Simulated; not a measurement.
# In2Cl3: a trial structure relaxed

Aim: relax In2Cl3 from this start, A-type sesquioxide type (P-3m1, No. 164), and see where it ends.

Program: an electronic-structure code. Level of theory: DFT PBE, scalar-relativistic, plane waves, PAW. These are calculated values, not measurements.

## Step 1: Starting point

Symmetry: P-3m1, No. 164, trigonal system. The conventional cell has a = 4.507 Å, b = 4.507 Å, c = 7.012 Å, α = 90.00°, β = 90.00°, γ = 120.00°. In (site symmetry 3m) has 7 Cl at 2.71 to 3.12 Å as nearest neighbours. Around Cl (site symmetry -3m) lie 6 In at 3.12 Å. Cl (site symmetry 3m) is surrounded by 4 In at 2.71 to 2.80 Å.

Coordinates:

```cif
data_structure
_symmetry_space_group_name_H-M 'P 1'
_symmetry_Int_Tables_number 1
_cell_length_a 4.5067
_cell_length_b 4.5067
_cell_length_c 7.0117
_cell_angle_alpha 90.000
_cell_angle_beta 90.000
_cell_angle_gamma 120.000
_cell_volume 123.33
loop_
_atom_site_label
_atom_site_type_symbol
_atom_site_fract_x
_atom_site_fract_y
_atom_site_fract_z
_atom_site_occupancy
In1 In 0.33333 0.66667 0.24500 1
In2 In 0.66667 0.33333 0.75500 1
Cl1 Cl 0.00000 0.00000 0.00000 1
Cl2 Cl 0.33333 0.66667 0.64500 1
Cl3 Cl 0.66667 0.33333 0.35500 1
```

## Step 2: Probe: one point at the start

File input.yaml:

```yaml
crystal:
  lattice:
    - [4.5067276581, 0.0, 0.0]
    - [-2.253363829, 3.9029406398, 0.0]
    - [0.0, 0.0, 7.0117361787]
  atoms:
    - { symbol: In, position: [0.3333333333, 0.6666666667, 0.245] }
    - { symbol: In, position: [0.6666666667, 0.3333333333, 0.755] }
    - { symbol: Cl, position: [0.0, 0.0, 0.0] }
    - { symbol: Cl, position: [0.3333333333, 0.6666666667, 0.645] }
    - { symbol: Cl, position: [0.6666666667, 0.3333333333, 0.355] }
basis:
  ecutwfc: 420
kpoints:
  mp_grid: { grid: [6, 6, 4] }
hamiltonian:
  xc: pbe
scf:
  occupations: { method: gaussian, width: 0.1 }
  lower_state_search: "off"
output:
  forces: true
  stress: true
  eigenvalues: true
```

Run with:

```sh
dft run input.yaml --threads 1 --pin off --max-ram 2560MiB --backend cpu --events-out ev --progress --plain --runs-dir out
```

The program printed (excerpt; [...] marks lines left out):

```text
[...]
SCF converged after 7 iterations
Free energy (F): -14437.450671 eV
[...]
E sigma→0 (E₀):  -14437.444334 eV
Entropy (-TS):   -0.012674 eV (-2.535 meV/atom)
Fermi energy:    6.740685 eV
[...]
--- Forces (eV/Å), atoms counted from 1 ---
  atom   1  In    -0.00000000    -0.00000000    -1.08784281
  atom   2  In     0.00000000     0.00000000     1.08784281
  atom   3  Cl     0.00000000    -0.00000000     0.00000000
  atom   4  Cl    -0.00000000    -0.00000000     0.09673496
  atom   5  Cl     0.00000000     0.00000000    -0.09673496
[...]
--- Stress (GPa, compression-positive) ---
        8.489520       0.000000       0.000000
        0.000000       8.489520       0.000000
        0.000000       0.000000       6.432718
  P = ⅓ Tr σ = 7.8039 GPa (78.039 kbar)
--- Band table (eV; the first three rows and the last of 24) ---
  k-point 0: bands = ["-9.8849", "-9.2408", "-8.4316", "-7.4403", "-7.4403", "-7.4347", "-7.4347", "-7.4188", "-7.3713", "-7.3713", "-7.3505", "-7.3505", "-7.1126", "0.8742", "1.7909", "2.1047", "2.1047", "2.9339", "2.9339", "3.4639", "3.4639", "3.7956", "3.9563", "6.6980", "9.7290", [...]
[...]
```

Wall time 6.9 s (1 thread of AMD EPYC 7B13 (Zen 3), shared host); peak memory 0.45 GiB.

The probe gives pressure 7.8 GPa, largest force 1.09 eV/Å, gap on this mesh none (metal). Stress or forces are large, so a loose relaxation on a coarse mesh comes first.

## Step 3: A loose first relaxation

input.yaml, as its differences from that of step 2:

```diff
@@ -24 +24,6 @@
   eigenvalues: true
+relax:
+  adjacent_minimum: "off"
+  f_tol: 0.04
+  max_steps: 70
+  cell: { stress_tol: 0.4 }
```

Run with:

```sh
dft run input.yaml --threads 1 --pin off --max-ram 2560MiB --backend cpu --events-out ev --progress --plain --runs-dir out
```

The program printed:

```text
Warning: RAYON_NUM_THREADS=1 ignored (pool sized by the plan → 1); use --threads N
Engine: dft, x86_64-unknown-linux-gnu
Pseudopotentials: kind: paw
Pseudopotential: In, paw, valence charge 13, recommended cutoff 420 eV (normal), In.paw
Pseudopotential: Cl, paw, valence charge 7, recommended cutoff 420 eV (normal), Cl.paw
Functional definition: PBE
  parameter kappa = 0.804
  parameter beta = 0.06672455060314922
  exchange = pbe_x(kappa = kappa, mu = beta*pi^2/3)
  correlation = pbe_c(beta = beta)
Crystal: 5 atoms, lattice volume = 123.333 Å³
Basis set: ecut = 420 eV, 2417 PW (Γ), exchange–correlation on 64×64×96 points (8 copies of the dense FFT grid, shifted against one another)
Bands: 29, of which v1, the nominal top of the filled ones, is band 24 counted from 1 (23 counted from 0)
Symmetry: 12 space group operations
Space group: P-3m1 (ITA 164), of the structure as read, at distance tolerance 5.0e-5 Å
k-points: 24 of 144
Non-local potential: In, projectors of the file, l = 0: 2, l = 1: 2, l = 2: 2, l = 3: 2
Non-local potential: Cl, projectors of the file, l = 0: 2, l = 1: 2, l = 2: 2
PAW form: soft (Blöchl's): semilocal exchange-correlation on the pseudo side does not see the compensation charge
PAW one-centre angular grid: In, 590 points (default); XC on 64 Gauss nodes
PAW one-centre angular grid: Cl, 110 points (default); XC on 64 Gauss nodes
Initial density: superposition of atomic densities (neutral atoms: chi_scale 0, normalization atom), corrected by the library's trained network
Initial wavefunctions: pseudopotential atomic-orbital guess
Functional: x = pbe(κ = 0.804, μ = 0.2195149727645171), c = pbe(β = 0.06672455060314922)
SCF iter   1: F=—  HF=-14437.453413 eV  |F-HF|=—  |Δ(HF+E_count)|=         —  Δρ=3.03e-3  dr2=1.79e-2  ethr=1.77e-3  ⟨swp⟩=6.9  Hψ=3083  notcnv=0
preconditioner: auto → LDOS  [metal: Δε(μ)=0.096 eV  Ē_g=13.626 eV  σ=0.100 eV  W_gap=0.45  n_scr=22 (ndim 8)  ℏωp=22.9 eV  f_vac=0.047  D(μ)=2.48/eV (n_scr^D=22)  β→1.0]
SCF iter   2: F=—  HF=-14437.452369 eV  |F-HF|=—  |Δ(HF+E_count)|=   1.04e-3  Δρ=1.79e-3  dr2=7.42e-3  ethr=3.80e-5  ⟨swp⟩=2.0  Hψ=1509  notcnv=0  defer=18
SCF iter   3: F=—  HF=-14437.451083 eV  |F-HF|=—  |Δ(HF+E_count)|=   1.29e-3  Δρ=7.94e-4  dr2=1.69e-3  ethr=1.58e-5  ⟨swp⟩=2.0  Hψ=1168  notcnv=0  defer=18
SCF iter   4: F=—  HF=-14437.450701 eV  |F-HF|=—  |Δ(HF+E_count)|=   3.81e-4  Δρ=2.60e-4  dr2=1.86e-4  ethr=3.60e-6  ⟨swp⟩=2.8  Hψ=1151  notcnv=0  defer=18
SCF iter   5: F=—  HF=-14437.450654 eV  |F-HF|=—  |Δ(HF+E_count)|=   4.73e-5  Δρ=1.01e-4  dr2=1.21e-5  ethr=3.95e-7  ⟨swp⟩=2.9  Hψ=1187  notcnv=0  defer=19
SCF iter   6: F=—  HF=-14437.450671 eV  |F-HF|=—  |Δ(HF+E_count)|=   1.71e-5  Δρ=2.76e-5  dr2=1.30e-6  ethr=2.57e-8  ⟨swp⟩=2.0  Hψ=1169  notcnv=0  defer=18
SCF iter   7: F=-14437.450671 eV  HF=-14437.450671 eV  |F-HF|=2.85e-8  |Δ(HF+E_count)|=   5.32e-7  Δρ=4.89e-6  dr2=2.81e-8  ethr=2.13e-10  ⟨swp⟩=7.4  Hψ=3693  notcnv=0
SCF 1 converged in 7 iterations: F = -14437.450671 eV  dr2 = 2.81e-8
relax step   1: F+E_penalty+E_count = -14437.45067062 eV  Δ(F+E_penalty+E_count) = +0.000e0 eV  max|allowed force component| = 1.088e0 eV/Å  Δτ_max = 0.0000 Å  P = +7.804 GPa  Ω = 123.333 Å³  (7 SCF iters, dr2 threshold 1.00e-7 eV, accepted)
Crystal: 5 atoms, lattice volume = 139.544 Å³
Basis set: ecut = 420 eV, 2707 PW (Γ), exchange–correlation on 64×64×96 points (8 copies of the dense FFT grid, shifted against one another)
Initial density: handed on by an earlier stage of this run
Initial wavefunctions: those handed on with the density
iter 1 solved again at ethr=5.80e-4 eV; its pass at ethr=3.10e-3 eV (dr2=2.73e-1 eV) is discarded
SCF iter   1: F=—  HF=-14438.138444 eV  |F-HF|=—  |Δ(HF+E_count)|=         —  Δρ=1.20e-2  dr2=2.74e-1  ethr=5.80e-4  ⟨swp⟩=1.0  Hψ=4007  notcnv=0
preconditioner: auto → LDOS  [metal: Δε(μ)=0.058 eV  Ē_g=13.085 eV  σ=0.100 eV  W_gap=0.30  n_scr=22 (ndim 8)  ℏωp=21.6 eV  f_vac=0.079  D(μ)=2.36/eV (n_scr^D=10)  β→1.0]
SCF iter   2: F=—  HF=-14438.158674 eV  |F-HF|=—  |Δ(HF+E_count)|=   2.02e-2  Δρ=1.23e-2  dr2=4.17e-1  ethr=5.80e-4  ⟨swp⟩=3.0  Hψ=1520  notcnv=0
SCF iter   3: F=—  HF=-14438.044111 eV  |F-HF|=—  |Δ(HF+E_count)|=   1.15e-1  Δρ=2.02e-3  dr2=1.34e-2  ethr=5.80e-4  ⟨swp⟩=3.0  Hψ=1422  notcnv=0  defer=1
SCF iter   4: F=—  HF=-14438.040456 eV  |F-HF|=—  |Δ(HF+E_count)|=   3.66e-3  Δρ=9.89e-4  dr2=1.74e-3  ethr=2.84e-5  ⟨swp⟩=2.2  Hψ=1031  notcnv=0  defer=1
SCF iter   5: F=—  HF=-14438.040119 eV  |F-HF|=—  |Δ(HF+E_count)|=   3.37e-4  Δρ=3.69e-4  dr2=2.55e-4  ethr=3.70e-6  ⟨swp⟩=2.0  Hψ=1041  notcnv=0  defer=1
SCF iter   6: F=—  HF=-14438.040046 eV  |F-HF|=—  |Δ(HF+E_count)|=   7.30e-5  Δρ=4.76e-5  dr2=6.04e-6  ethr=5.42e-7  ⟨swp⟩=2.8  Hψ=1260  notcnv=0  defer=1
SCF iter   7: F=—  HF=-14438.040046 eV  |F-HF|=—  |Δ(HF+E_count)|=   7.05e-7  Δρ=1.31e-5  dr2=5.04e-7  ethr=1.28e-8  ⟨swp⟩=2.7  Hψ=1165  notcnv=0  defer=1
SCF iter   8: F=-14438.040046 eV  HF=-14438.040046 eV  |F-HF|=1.62e-8  |Δ(HF+E_count)|=   2.68e-8  Δρ=2.50e-6  dr2=1.87e-8  ethr=1.06e-9  ⟨swp⟩=7.3  Hψ=2902  notcnv=0
SCF 2 converged in 8 iterations: F = -14438.040046 eV  dr2 = 1.87e-8
relax step   2: F+E_penalty+E_count = -14438.04004645 eV  Δ(F+E_penalty+E_count) = -5.894e-1 eV  max|allowed force component| = 3.676e-2 eV/Å  Δτ_max = 0.1829 Å  P = +0.913 GPa  Ω = 139.544 Å³  energy of the carried Pulay correction = -2.478e-3 eV  (8 SCF iters, dr2 threshold 5.00e-7 eV, accepted)
Crystal: 5 atoms, lattice volume = 142.633 Å³
Basis set: ecut = 420 eV, 2767 PW (Γ), exchange–correlation on 64×64×96 points (8 copies of the dense FFT grid, shifted against one another)
iter 1 solved again at ethr=1.03e-5 eV; its pass at ethr=3.10e-3 eV (dr2=4.86e-3 eV) is discarded
SCF iter   1: F=—  HF=-14438.053648 eV  |F-HF|=—  |Δ(HF+E_count)|=         —  Δρ=1.00e-3  dr2=4.77e-3  ethr=1.03e-5  ⟨swp⟩=1.0  Hψ=3462  notcnv=0
preconditioner: auto → LDOS  [metal: Δε(μ)=0.021 eV  Ē_g=13.046 eV  σ=0.100 eV  W_gap=0.12  n_scr=22 (ndim 8)  ℏωp=21.3 eV  f_vac=0.070  D(μ)=2.51/eV (n_scr^D=22)  β→1.0]
SCF iter   2: F=—  HF=-14438.052934 eV  |F-HF|=—  |Δ(HF+E_count)|=   7.14e-4  Δρ=1.04e-3  dr2=2.45e-3  ethr=1.01e-5  ⟨swp⟩=2.0  Hψ=1193  notcnv=0
SCF iter   3: F=—  HF=-14438.052399 eV  |F-HF|=—  |Δ(HF+E_count)|=   5.36e-4  Δρ=3.62e-4  dr2=4.63e-4  ethr=5.22e-6  ⟨swp⟩=2.0  Hψ=1193  notcnv=0
SCF iter   4: F=—  HF=-14438.052283 eV  |F-HF|=—  |Δ(HF+E_count)|=   1.16e-4  Δρ=1.18e-4  dr2=5.03e-5  ethr=9.84e-7  ⟨swp⟩=3.0  Hψ=1199  notcnv=0
SCF iter   5: F=—  HF=-14438.052263 eV  |F-HF|=—  |Δ(HF+E_count)|=   2.04e-5  Δρ=5.54e-5  dr2=2.41e-6  ethr=1.07e-7  ⟨swp⟩=2.0  Hψ=1193  notcnv=0
SCF iter   6: F=-14438.052262 eV  HF=-14438.052262 eV  |F-HF|=3.55e-9  |Δ(HF+E_count)|=   3.14e-7  Δρ=7.31e-6  dr2=1.01e-7  ethr=1.06e-9  ⟨swp⟩=6.0  Hψ=2924  notcnv=0
SCF 3 converged in 6 iterations: F = -14438.052262 eV  dr2 = 1.01e-7
relax step   3: F+E_penalty+E_count = -14438.05226225 eV  Δ(F+E_penalty+E_count) = -1.222e-2 eV  max|allowed force component| = 3.689e-2 eV/Å  Δτ_max = 0.0101 Å  P = +0.315 GPa  Ω = 142.633 Å³  energy of the carried Pulay correction = -2.916e-3 eV  (6 SCF iters, dr2 threshold 5.00e-7 eV, accepted)
[... 11 lines left out ...]
relax step   4: F+E_penalty+E_count = -14438.05596654 eV  Δ(F+E_penalty+E_count) = -3.704e-3 eV  max|allowed force component| = 1.787e-2 eV/Å  Δτ_max = 0.0154 Å  P = -0.021 GPa  Ω = 144.924 Å³  energy of the carried Pulay correction = -3.234e-3 eV  (6 SCF iters, dr2 threshold 5.00e-7 eV, accepted)
[... 12 lines left out ...]
relax step   5: F+E_penalty+E_count = -14438.05760649 eV  Δ(F+E_penalty+E_count) = -1.640e-3 eV  max|allowed force component| = 1.511e-2 eV/Å  Δτ_max = 0.0063 Å  P = -0.109 GPa  Ω = 145.824 Å³  energy of the carried Pulay correction = -3.358e-3 eV  (7 SCF iters, accepted)
[... 13 lines left out ...]
relax step   6: F+E_penalty+E_count = -14438.06657817 eV  Δ(F+E_penalty+E_count) = -8.972e-3 eV  max|allowed force component| = 4.121e-2 eV/Å  Δτ_max = 0.0251 Å  P = -0.285 GPa  Ω = 149.435 Å³  energy of the carried Pulay correction = -3.846e-3 eV  (8 SCF iters, accepted)
[... 11 lines left out ...]
relax step   7: F+E_penalty+E_count = -14438.07650671 eV  Δ(F+E_penalty+E_count) = -9.929e-3 eV  max|allowed force component| = 4.772e-2 eV/Å  Δτ_max = 0.0372 Å  P = -0.258 GPa  Ω = 151.533 Å³  energy of the carried Pulay correction = -4.123e-3 eV  (6 SCF iters, dr2 threshold 4.20e-7 eV, accepted)
[... 12 lines left out ...]
relax step   8: F+E_penalty+E_count = -14438.07155765 eV  Δ(F+E_penalty+E_count) = +4.949e-3 eV  max|allowed force component| = 5.914e-2 eV/Å  Δτ_max = 0.0966 Å  P = +0.136 GPa  Ω = 151.380 Å³  energy of the carried Pulay correction = -4.103e-3 eV  (7 SCF iters, dr2 threshold 1.42e-7 eV, rejected (line search))
[... 13 lines left out ...]
relax step   9: F+E_penalty+E_count = -14438.08055762 eV  Δ(F+E_penalty+E_count) = -4.051e-3 eV  max|allowed force component| = 1.192e-2 eV/Å  Δτ_max = 0.0332 Å  P = +0.062 GPa  Ω = 149.503 Å³  energy of the carried Pulay correction = -3.855e-3 eV  (8 SCF iters, accepted)
Basis set: ecut = 420 eV, 2925 PW (Γ), exchange–correlation on 64×64×120 points (8 copies of the dense FFT grid, shifted against one another)
Initial wavefunctions: pseudopotential atomic-orbital guess (no wavefunctions were taken with the density)
iter 1 solved again at ethr=1.76e-7 eV; its pass at ethr=3.10e-3 eV (dr2=8.26e-5 eV) is discarded
SCF iter   1: F=—  HF=-14438.089302 eV  |F-HF|=—  |Δ(HF+E_count)|=         —  Δρ=2.83e-4  dr2=1.66e-5  ethr=1.76e-7  ⟨swp⟩=3.7  Hψ=5088  notcnv=0
preconditioner: auto → LDOS  [metal: Δε(μ)=0.035 eV  Ē_g=13.037 eV  σ=0.100 eV  W_gap=0.19  n_scr=34 (ndim 8)  ℏωp=20.8 eV  f_vac=0.080  D(μ)=2.23/eV (n_scr^D=10)  β→1.0]
SCF iter   2: F=—  HF=-14438.089771 eV  |F-HF|=—  |Δ(HF+E_count)|=   4.68e-4  Δρ=2.66e-5  dr2=7.63e-7  ethr=3.53e-8  ⟨swp⟩=2.0  Hψ=1265  notcnv=0
SCF iter   3: F=—  HF=-14438.089780 eV  |F-HF|=—  |Δ(HF+E_count)|=   9.57e-6  Δρ=1.62e-5  dr2=3.92e-7  ethr=1.62e-9  ⟨swp⟩=2.0  Hψ=1253  notcnv=0
SCF iter   4: F=—  HF=-14438.089780 eV  |F-HF|=—  |Δ(HF+E_count)|=   1.44e-7  Δρ=4.17e-6  dr2=2.05e-8  ethr=8.35e-10  ⟨swp⟩=2.0  Hψ=1170  notcnv=0
SCF iter   5: F=-14438.089780 eV  HF=-14438.089780 eV  |F-HF|=1.45e-9  |Δ(HF+E_count)|=   9.23e-9  Δρ=8.81e-7  dr2=1.71e-9  ethr=6.81e-12  ⟨swp⟩=5.8  Hψ=2800  notcnv=0
SCF 10 converged in 5 iterations: F = -14438.089780 eV  dr2 = 1.71e-9
relax step  10: F+E_penalty+E_count = -14438.08978026 eV  Δ(F+E_penalty+E_count) = -9.223e-3 eV  max|allowed force component| = 1.224e-2 eV/Å  Δτ_max = 0.0000 Å  P = +0.159 GPa  Ω = 149.503 Å³  stress off target by 3.70e-1 GPa  SCF on the basis re-selected at this cell (its energy is not comparable with the rows above)  (5 SCF iters)
basis re-selected at this cell: Δ(F+E_penalty+E_count) = -9.223e-3 eV, ΔP = +0.098 GPa vs the last step (what re-selecting the basis moved, of the pressure what is left beyond the Pulay correction that the steps carried, after the strain that the cell walked since its last selection, with what the two solves' SCF thresholds leave and, on support functions, any second-order correction that the steps lacked; it is no measure of the basis error at this ecutwfc). The dense FFT grid was sized anew with the basis: this SCF ran on 32×32×60 points, the steps before it on 32×32×48, so part of this shift can come from that change (see relax.cell in the input reference). This SCF's stress stands 3.70e-1 GPa from its target on what of the cell is left free (relax.cell.stress_tol is 4.00e-1 GPa) and its largest allowed force component is 1.22e-2 eV/Å (relax.f_tol is 4.00e-2 eV/Å): within both
SCF converged after 5 iterations
Free energy (F): -14438.089780 eV
Harris-Foulkes:  -14438.089780 eV  (|F-HF|=1.45e-9)
Internal energy: -14438.078619 eV  (E = F + TS)
E sigma→0 (E₀):  -14438.084200 eV
Entropy (-TS):   -0.011161 eV (-2.232 meV/atom)
Fermi energy:    4.142732 eV
--- Per-component energies (eV) ---
  E_band       = -233.540271
  E_kinetic    = 959.315735
  E_local      = -3560.862792  (includes V_loc(G=0)·N_el)
  E_nonlocal   = 818.879632
  E_hartree    = 1347.645824
  E_xc         = -751.273145
  E_vxc        = -562.565713  (∫ρ·V_xc dr)
  E_paw        = -10279.193668  (= ΣΔE_a)
  E_vpaw       = -583.598633  (= ΣTr[D̂ρ^β])
  E_aug_tail   = 0.000323  (compensation charges beyond the density's cutoff)
  E_ewald      = -2972.590527
  E_smearing   = -0.011161  (= −TS)
  E_closure    = 0.000000  (closes the sum)
  Σ components = -14438.089780   (vs F -14438.089780, Δ=0.00e0)
--- Forces (eV/Å), atoms counted from 1 ---
  atom   1  In     0.00000000    -0.00000000     0.01223582
  atom   2  In    -0.00000000     0.00000000    -0.01223582
  atom   3  Cl     0.00000000    -0.00000000     0.00000000
  atom   4  Cl     0.00000000    -0.00000000     0.00541821
  atom   5  Cl    -0.00000000     0.00000000    -0.00541821
  max |Σ_I F_I| component: 3.70e-17 eV/Å
--- Stress (GPa, compression-positive) ---
        0.053993      -0.000000       0.000000
       -0.000000       0.053993       0.000000
        0.000000       0.000000       0.370191
  P = ⅓ Tr σ = 0.1594 GPa (1.594 kbar)
--- Band table (eV; the first three rows and the last of 24) ---
  k-point 0: bands = ["-10.9537", "-10.5585", "-10.5518", "-9.6556", "-9.6556", "-9.6505", "-9.6505", "-9.6297", "-9.6297", "-9.6269", "-9.6178", "-9.6178", "-9.5766", "-0.5512", "0.1923", "1.1025", "1.1025", "1.1127", "1.1127", "1.3945", "1.3945", "2.0367", "2.0523", "3.8934", "6.4947", "8.1162", "8.1162", "8.7064", "9.0607"]
  k-point 1: bands = ["-10.9281", "-10.6724", "-10.4619", "-9.6564", "-9.6564", "-9.6496", "-9.6496", "-9.6299", "-9.6299", "-9.6257", "-9.6177", "-9.6177", "-9.5799", "-0.5046", "0.1566", "1.1005", "1.1005", "1.1247", "1.1247", "1.3839", "1.3839", "1.5795", "2.6833", "3.7606", "6.3129", "7.9951", "7.9951", "8.7182", "9.2656"]
  k-point 2: bands = ["-10.8892", "-10.7451", "-10.4265", "-9.6570", "-9.6570", "-9.6489", "-9.6489", "-9.6300", "-9.6300", "-9.6243", "-9.6176", "-9.6176", "-9.5835", "-0.4493", "0.1104", "1.1001", "1.1001", "1.1359", "1.1359", "1.3725", "1.3725", "1.4113", "3.3124", "3.3385", "6.1564", "7.9021", "7.9021", "8.7005", "9.4496"]
  k-point 23: bands = ["-10.7760", "-10.6879", "-10.6879", "-9.6460", "-9.6460", "-9.6447", "-9.6271", "-9.6248", "-9.6248", "-9.6105", "-9.5222", "-9.4019", "-9.4019", "-1.1764", "-1.1764", "-0.0599", "0.7286", "0.7286", "0.8654", "1.4801", "1.4801", "1.5396", "4.1675", "4.1675", "8.2510", "8.2510", "8.4774", "9.1331", "9.1331"]
--- Relaxed structure (9 steps of the walk, 8 accepted, 1 SCFs on fresh bases) ---
  F+E_penalty+E_count = -14438.08978026 eV   max|allowed force component| = 1.224e-2 eV/Å   (the final SCF, on the basis selected at the relaxed cell)
  cell:  # Å, volume = 149.5034 Å³
    - [4.6094740320096586, -2.952562014413536e-11, -3.359509364424943e-28]
    - [-2.304737015979259, 3.9919216098198116, -3.75377744800724e-33]
    - [-5.226688994908851e-28, -3.0176979784123656e-28, 8.12489194472684]
  atoms:
    - { symbol: In, position: [0.3333333333333332, 0.6666666666666664, 0.20711712400561322] }
    - { symbol: In, position: [0.6666666666666665, 0.3333333333333332, 0.7928828759943868] }
    - { symbol: Cl, position: [2.4076310350172523e-34, 3.6186823022032787e-34, 7.669488181634832e-19] }
    - { symbol: Cl, position: [0.3333333333333332, 0.6666666666666664, 0.6625294091550534] }
    - { symbol: Cl, position: [0.6666666666666665, 0.3333333333333332, 0.3374705908449466] }
```

Run time: 46 s. Hardware: 1 thread of AMD EPYC 7B13 (Zen 3), shared host; peak memory 0.49 GiB.

Relaxation path:

```
step  E - E(step 1) (eV/cell)  largest force component (eV/Å)  pressure (GPa)  volume (Å³)
   1                   0.0000                          1.0878            7.80       123.33
   2                  -0.5894                          0.0368            0.91       139.54
   3                  -0.6016                          0.0369            0.31       142.63
   4                  -0.6053                          0.0179           -0.02       144.92
   5                  -0.6069                          0.0151           -0.11       145.82
   6                  -0.6159                          0.0412           -0.28       149.43
   7                  -0.6258                          0.0477           -0.26       151.53
   8                  -0.6209                          0.0591            0.14       151.38
   9                  -0.6299                          0.0119            0.06       149.50
  10                  -0.6391                          0.0122            0.16       149.50
```

Step 1 is the start. Step 10 repeats the geometry before it on a plane-wave basis chosen anew for that cell, so its energy need not be comparable with the rows above. Step 8 was tried and not accepted.

|  | before | after | change |
| --- | --- | --- | --- |
| a (Å) | 4.507 | 4.609 | +2.3 % |
| b (Å) | 4.507 | 4.609 | +2.3 % |
| c (Å) | 7.012 | 8.125 | +15.9 % |
| volume (Å³/atom) | 24.67 | 29.90 | +21.2 % |
| shortest distance (Å) | 2.714 | 2.864 | +5.5 % |
| space group (0.01 Å) | P-3m1 | P-3m1 | same |

The end holds layers, chains or molecules that no bond joins, and this functional has no dispersion term, so the space between them comes out too large.

The run keeps the 12 symmetry operations of the start, so it could not have lowered the symmetry.

(Continued in part 2 of 3.)
